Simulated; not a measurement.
# KNi3: what a guessed cell relaxes into, part 4 of 4

Where does this trial cell of KNi3 go when cell and atoms are let free?

DFT PBE, scalar-relativistic, plane waves, PAW. The steps go on from the part before.

**5. Changing settings: ecutwfc 33.1 Ry**

File input.yaml:

```yaml
crystal:
  lattice:
    - [2.6958776847, 0.0, 0.0]
    - [-1.3479388424, 2.3346985604, 0.0]
    - [0.0, 0.0, 9.2966284293]
  atoms:
    - { symbol: K, position: [0.0, 0.0, 0.0] }
    - { symbol: Ni, position: [0.6666666667, 0.3333333333, 0.7048754698], spin: 0.6 }
    - { symbol: Ni, position: [0.3333333333, 0.6666666667, 0.2951245302], spin: 0.6 }
    - { symbol: Ni, position: [0.0, 0.0, 0.5], spin: 0.6 }
basis:
  ecutwfc: "33.1 Ry"
kpoints:
  mp_grid: { grid: [18, 18, 6] }
hamiltonian:
  xc: pbe
scf:
  occupations: { method: gaussian, width: 0.1 }
output:
  forces: true
  eigenvalues: true
  stress: true
magnetization:
  spin_polarized: true
```

The run is started by

```sh
> dft run input.yaml --threads 1 --pin off --max-ram 2560MiB --backend cpu --events-out ev --progress --plain --runs-dir out
```

Output:

```text
Warning: RAYON_NUM_THREADS=1 ignored (pool sized by the plan → 1); use --threads N
Engine: dft, x86_64-unknown-linux-gnu
Pseudopotentials: kind: paw
Pseudopotential: K, paw, valence charge 9, recommended cutoff 420 eV (normal), K.paw
Pseudopotential: Ni, paw, valence charge 18, recommended cutoff 420 eV (normal), Ni.paw
Functional definition: PBE
  parameter kappa = 0.804
  parameter beta = 0.06672455060314922
  exchange = pbe_x(kappa = kappa, mu = beta*pi^2/3)
  correlation = pbe_c(beta = beta)
Crystal: 4 atoms, lattice volume = 58.514 Å³
Basis set: ecut = 450.3484423711014 eV, 1293 PW (Γ), exchange–correlation on 40×40×144 points (8 copies of the dense FFT grid, shifted against one another)
Bands: 39, of which v1, the nominal top of the filled ones, is band 32 counted from 1 (31 counted from 0)
Symmetry: 12 space group operations
Space group: P-3m1 (ITA 164), of the structure as read, at distance tolerance 3.9e-5 Å
Magnetic group: BNS 164.85 (UNI 1315), of the structure as read, at distance tolerance 3.9e-5 Å
k-points: 202 of 1944
Non-local potential: K, projectors of the file, l = 0: 3, l = 1: 2, l = 2: 2
Non-local potential: Ni, projectors of the file, l = 0: 3, l = 1: 2, l = 2: 3, l = 3: 1
PAW form: soft (Blöchl's): semilocal exchange-correlation on the pseudo side does not see the compensation charge
PAW one-centre angular grid: K, 110 points (default); XC on 64 Gauss nodes
PAW one-centre angular grid: Ni, 590 points (default); XC on 64 Gauss nodes
Initial density: superposition of atomic densities (chi_scale 0.1, normalization cell, long waves <1 % of neutral atoms (reshape's long-wave potential 1.00 eV rms, cloud 3.27 Å wide))
Starting moments: Σ|m| = 1.8 μB on 3 of 4 sites
Initial wavefunctions: pseudopotential atomic-orbital guess
Functional: x = pbe(κ = 0.804, μ = 0.2195149727645171), c = pbe(β = 0.06672455060314922)
SCF iter   1: F=—  HF=-19065.427911 eV  |F-HF|=—  |Δ(HF+E_count)|=         —  Δρ=2.76e-1 (↑5.97e-2 ↓2.76e-1)  dr2=2.34e2  dr2_m=9.23e0  M=4.792 μB ∫|m|=4.997 μB  β_m=0.30  ethr=3.10e-3  ⟨swp⟩=8.2  Hψ=72601  notcnv=0
Mixer restart at iter 1: flushing history
preconditioner: auto → Kerker (q_TF=auto, 2.762 Å⁻¹)  [metal: Δε(μ)=0.001 eV  Ē_g=7.161 eV  σ=0.100 eV  W_gap=0.00  n_scr=14 (ndim 8)  ℏωp=29.5 eV  f_vac=0.000  D(μ)=4.77/eV (n_scr^D=64)]
spin=Collinear: Kerker preconditioning applied to the charge; magnetization (m = ρ↑ − ρ↓) channel mixes plain (no charge-response kernel on spin).
SCF iter   2: F=—  HF=-19054.042189 eV  |F-HF|=—  |Δ(HF+E_count)|=    1.14e1  Δρ=7.19e-2 (↑7.19e-2 ↓5.02e-2)  dr2=4.13e1  dr2_m=1.20e0  M=3.260 μB ∫|m|=3.588 μB  β_m=0.32  ethr=3.10e-3  ⟨swp⟩=3.7  Hψ=39841  notcnv=0  defer=547
SCF iter   3: F=—  HF=-19053.065938 eV  |F-HF|=—  |Δ(HF+E_count)|=   9.76e-1  Δρ=3.08e-2 (↑2.68e-2 ↓3.08e-2)  dr2=1.84e1  dr2_m=1.84e-1  M=2.734 μB ∫|m|=3.157 μB  β_m=0.38  ethr=3.10e-3  ⟨swp⟩=2.7  Hψ=29723  notcnv=0  defer=482
SCF iter   4: F=—  HF=-19053.151590 eV  |F-HF|=—  |Δ(HF+E_count)|=   8.57e-2  Δρ=4.99e-2 (↑1.72e-2 ↓4.99e-2)  dr2=1.89e0  dr2_m=4.92e-1  M=1.901 μB ∫|m|=2.456 μB  β_m=0.56  ethr=3.10e-3  ⟨swp⟩=2.9  Hψ=26498  notcnv=0  defer=497
SCF iter   5: F=—  HF=-19054.076065 eV  |F-HF|=—  |Δ(HF+E_count)|=   9.24e-1  Δρ=2.49e-2 (↑1.01e-2 ↓2.49e-2)  dr2=2.88e-1  dr2_m=1.42e-1  M=1.597 μB ∫|m|=2.097 μB  β_m=0.80  ethr=3.00e-3  ⟨swp⟩=2.2  Hψ=26048  notcnv=0  defer=664
SCF iter   6: F=—  HF=-19054.167177 eV  |F-HF|=—  |Δ(HF+E_count)|=   9.11e-2  Δρ=1.93e-2 (↑8.13e-3 ↓1.93e-2)  dr2=3.57e-1  dr2_m=3.83e-2  M=1.545 μB ∫|m|=2.008 μB  β_m=0.68  ethr=4.57e-4  ⟨swp⟩=2.2  Hψ=25740  notcnv=0  defer=697
SCF iter   7: F=—  HF=-19054.154881 eV  |F-HF|=—  |Δ(HF+E_count)|=   1.23e-2  Δρ=1.04e-2 (↑5.95e-3 ↓1.04e-2)  dr2=1.01e-1  dr2_m=9.58e-3  M=1.564 μB ∫|m|=2.027 μB  β_m=0.55  ethr=4.57e-4  ⟨swp⟩=2.4  Hψ=24511  notcnv=0  defer=705
SCF iter   8: F=—  HF=-19054.148263 eV  |F-HF|=—  |Δ(HF+E_count)|=   6.62e-3  Δρ=2.95e-3 (↑2.35e-3 ↓2.95e-3)  dr2=1.68e-2  dr2_m=1.63e-3  M=1.543 μB ∫|m|=2.000 μB  β_m=0.77  ethr=1.60e-4  ⟨swp⟩=2.5  Hψ=25172  notcnv=0  defer=707
SCF iter   9: F=—  HF=-19054.147326 eV  |F-HF|=—  |Δ(HF+E_count)|=   9.36e-4  Δρ=1.99e-3 (↑8.10e-4 ↓1.99e-3)  dr2=1.32e-2  dr2_m=3.19e-4  M=1.531 μB ∫|m|=1.988 μB  β_m=0.89  ethr=2.66e-5  ⟨swp⟩=1.0  Hψ=15772  notcnv=0  defer=706
SCF iter  10: F=—  HF=-19054.145166 eV  |F-HF|=—  |Δ(HF+E_count)|=   2.16e-3  Δρ=1.00e-3 (↑8.52e-4 ↓1.00e-3)  dr2=1.02e-3  dr2_m=1.78e-4  M=1.533 μB ∫|m|=1.994 μB  β_m=0.92  ethr=2.09e-5  ⟨swp⟩=2.0  Hψ=18741  notcnv=0  defer=707
SCF iter  11: F=—  HF=-19054.145196 eV  |F-HF|=—  |Δ(HF+E_count)|=   3.03e-5  Δρ=1.14e-3 (↑3.53e-4 ↓1.14e-3)  dr2=8.99e-4  dr2_m=9.24e-5  M=1.530 μB ∫|m|=1.992 μB  β_m=0.96  ethr=1.62e-6  ⟨swp⟩=2.3  Hψ=22084  notcnv=0  defer=707
SCF iter  12: F=—  HF=-19054.145213 eV  |F-HF|=—  |Δ(HF+E_count)|=   1.64e-5  Δρ=1.42e-4 (↑1.42e-4 ↓1.06e-4)  dr2=2.75e-5  dr2_m=2.05e-6  M=1.531 μB ∫|m|=1.995 μB  β_m=0.98  ethr=1.43e-6  ⟨swp⟩=2.0  Hψ=20533  notcnv=0  defer=707
SCF iter  13: F=—  HF=-19054.145212 eV  |F-HF|=—  |Δ(HF+E_count)|=   4.81e-7  Δρ=8.07e-5 (↑3.24e-5 ↓8.07e-5)  dr2=7.76e-6  dr2_m=3.52e-7  M=1.531 μB ∫|m|=1.995 μB  β_m=0.94  ethr=4.37e-8  ⟨swp⟩=2.0  Hψ=21976  notcnv=0  defer=707
SCF iter  14: F=—  HF=-19054.145212 eV  |F-HF|=—  |Δ(HF+E_count)|=   2.67e-8  Δρ=2.45e-5 (↑9.01e-6 ↓2.45e-5)  dr2=8.73e-7  dr2_m=3.79e-8  M=1.531 μB ∫|m|=1.996 μB  β_m=0.95  ethr=1.23e-8  ⟨swp⟩=1.8  Hψ=18118  notcnv=0  defer=707
SCF iter  15: F=—  HF=-19054.145212 eV  |F-HF|=—  |Δ(HF+E_count)|=   1.68e-8  Δρ=2.39e-5 (↑9.42e-6 ↓2.39e-5)  dr2=4.68e-7  dr2_m=3.08e-8  M=1.531 μB ∫|m|=1.996 μB  β_m=0.82  ethr=1.39e-9  ⟨swp⟩=2.0  Hψ=21752  notcnv=0  defer=707
SCF iter  16: F=—  HF=-19054.145212 eV  |F-HF|=—  |Δ(HF+E_count)|=   2.29e-8  Δρ=9.21e-6 (↑2.79e-6 ↓9.21e-6)  dr2=7.71e-8  dr2_m=5.80e-9  M=1.531 μB ∫|m|=1.996 μB  β_m=0.91  ethr=7.43e-10  ⟨swp⟩=2.2  Hψ=20895  notcnv=0  defer=707
SCF iter  17: F=-19054.145212 eV  HF=-19054.145212 eV  |F-HF|=3.94e-8  |Δ(HF+E_count)|=  3.20e-10  Δρ=6.16e-6 (↑3.17e-6 ↓6.16e-6)  dr2=4.02e-8  dr2_m=1.65e-9  M=1.531 μB ∫|m|=1.996 μB  ethr=1.22e-10  ⟨swp⟩=8.2  Hψ=67766  notcnv=0
SCF 1 converged in 17 iterations: F = -19054.145212 eV  dr2 = 4.02e-8
SCF converged after 17 iterations
Magnetization: 1.5313 μB (32.2657 up, 30.7343 down)
Absolute magnetization: 1.9973 μB (∫|ρ↑−ρ↓|, with the PAW one-centre terms)
Spin contamination: 0.0515 ħ² per cell (⟨S²⟩ above its minimum at these occupations)
Per-site moments (μB) at R_I (Å): [(-0.03130865120408555, 1.1120495449278485), (0.5181265626805652, 1.014639438479442), (0.518126562680565, 1.0146394384794417), (0.715389749324547, 1.0146394384794417)]
Free energy (F): -19054.145212 eV
Harris-Foulkes:  -19054.145212 eV  (|F-HF|=3.94e-8)
Internal energy: -19054.126256 eV  (E = F + TS)
E sigma→0 (E₀):  -19054.135734 eV
Entropy (-TS):   -0.018956 eV (-4.739 meV/atom)
Fermi energy:    13.654532 eV
--- Per-component energies (eV) ---
  E_band       = -1117.267842
  E_kinetic    = 1102.473141
  E_local      = -16577.611769  (includes V_loc(G=0)·N_el)
  E_nonlocal   = 1928.491206
  E_hartree    = 7269.457645
  E_xc         = -387.586409
  E_vxc        = -490.296456  (∫ρ·V_xc dr)
  E_paw        = -5678.949530  (= ΣΔE_a)
  E_vpaw       = -1619.255109  (= ΣTr[D̂ρ^β])
  E_aug_tail   = 0.000654  (compensation charges beyond the density's cutoff)
  E_ewald      = -6710.401196
  E_smearing   = -0.018956  (= −TS)
  E_closure    = 0.000000  (closes the sum)
  Σ components = -19054.145212   (vs F -19054.145212, Δ=0.00e0)
--- Forces (eV/Å), atoms counted from 1 ---
  atom   1  K      0.00000000    -0.00000000     0.00000000
  atom   2  Ni    -0.00000000     0.00000000    -0.00078146
  atom   3  Ni     0.00000000     0.00000000     0.00078146
  atom   4  Ni     0.00000000     0.00000000     0.00000000
  max |Σ_I F_I| component: 4.63e-18 eV/Å
--- Stress (GPa, compression-positive) ---
        0.015989       0.000000       0.000000
        0.000000       0.015989       0.000000
        0.000000       0.000000      -0.029657
  P = ⅓ Tr σ = 0.0008 GPa (0.008 kbar)
--- Band table (eV; the first three rows and the last of 404) ---
  k-point 0 ↑: bands = ["-89.8066", "-89.4405", "-89.4400", "-50.3518", "-50.0787", "-50.0787", "-49.8463", "-49.8463", "-49.8450", "-49.8450", "-49.7241", "-49.7143", "-20.1288", "-3.1233", "-1.0701", "-1.0701", "6.0205", "8.2385", "9.3810", "11.4292", "11.4292", "11.4924", "11.6316", "11.6316", "11.9167", "11.9660", "11.9660", "12.0271", "12.6264", "12.6264", "12.7093", "12.7093", "13.1390", "13.1390", "14.8102", "15.5077", "18.9445", "18.9445", "20.9346"]
  k-point 1 ↑: bands = ["-89.8066", "-89.4405", "-89.4400", "-50.3518", "-50.0787", "-50.0787", "-49.8463", "-49.8463", "-49.8450", "-49.8450", "-49.7240", "-49.7143", "-20.1288", "-3.1234", "-1.0701", "-1.0701", "6.0420", "8.1409", "9.4344", "11.4293", "11.4293", "11.5025", "11.6318", "11.6318", "11.9657", "11.9657", "12.0122", "12.0760", "12.6268", "12.6268", "12.7084", "12.7084", "13.1397", "13.1397", "14.5214", "15.5912", "18.9444", "18.9444", "21.1844"]
  k-point 2 ↑: bands = ["-89.8066", "-89.4405", "-89.4400", "-50.3518", "-50.0787", "-50.0787", "-49.8463", "-49.8463", "-49.8450", "-49.8450", "-49.7240", "-49.7143", "-20.1288", "-3.1235", "-1.0701", "-1.0701", "6.0880", "7.9670", "9.5160", "11.4295", "11.4295", "11.5132", "11.6321", "11.6321", "11.9652", "11.9652", "12.0219", "12.4712", "12.6275", "12.6275", "12.7065", "12.7065", "13.1410", "13.1410", "13.9287", "15.6773", "18.9442", "18.9442", "21.7984"]
  k-point 201 ↓: bands = ["-88.9097", "-88.7906", "-88.7906", "-49.4170", "-49.3093", "-49.3093", "-49.2229", "-49.2183", "-49.2183", "-49.2084", "-49.1684", "-49.1684", "-18.8142", "-4.1596", "-4.1596", "-1.9779", "10.8953", "10.9487", "10.9487", "11.2091", "11.2091", "12.0006", "12.2306", "12.2347", "12.2347", "12.2808", "13.2575", "13.2575", "13.3487", "13.3487", "13.7917", "16.1697", "16.1697", "17.6907", "17.6907", "17.9793", "18.0409", "18.4041", "18.4041"]
```

Run time: 51 s. Hardware: 1 thread of Intel Xeon 6975P-C (Granite Rapids), shared host; peak memory 0.93 GiB.

```
    run     ending  energy change  pressure (GPa)  gap (eV)  abs. moment (μB)  force (eV/Å)  cycles     time
 step 4  converged              0             0.0      0.00              2.00          0.00       -  3.1 min
variant  converged  -0.5 meV/atom             0.0      0.00              2.00          0.00      17     51 s
```

Changing the cutoff leaves the energy as it was (-0.5 meV/atom).

**6. Summary of results**

What follows sums up all 4 parts. Changes of volume or cell count from the first structure of part 1.

| quantity | value |
| --- | --- |
| symmetry at the end (tolerance 0.05 Å) | space group P-3m1 (No. 164) |
| conventional cell | a = 2.696 Å, b = 2.696 Å, c = 9.297 Å, α = 90.00°, β = 90.00°, γ = 120.00° |
| volume | 14.63 Å³/atom |
| energy over the elements | +0.70 eV/atom |
| gap on the mesh | none (metal) |
| total moment | 1.53 μB/cell |

In words: The space group P-3m1 (No. 164) is kept, and the volume per atom shrinks by 42.4 % from the first guess. The formation energy is positive, so the separate elements lie lower. No finished test with a distortion of lower symmetry is shown, so the end may be a saddle point. Other magnetic orders were not searched.
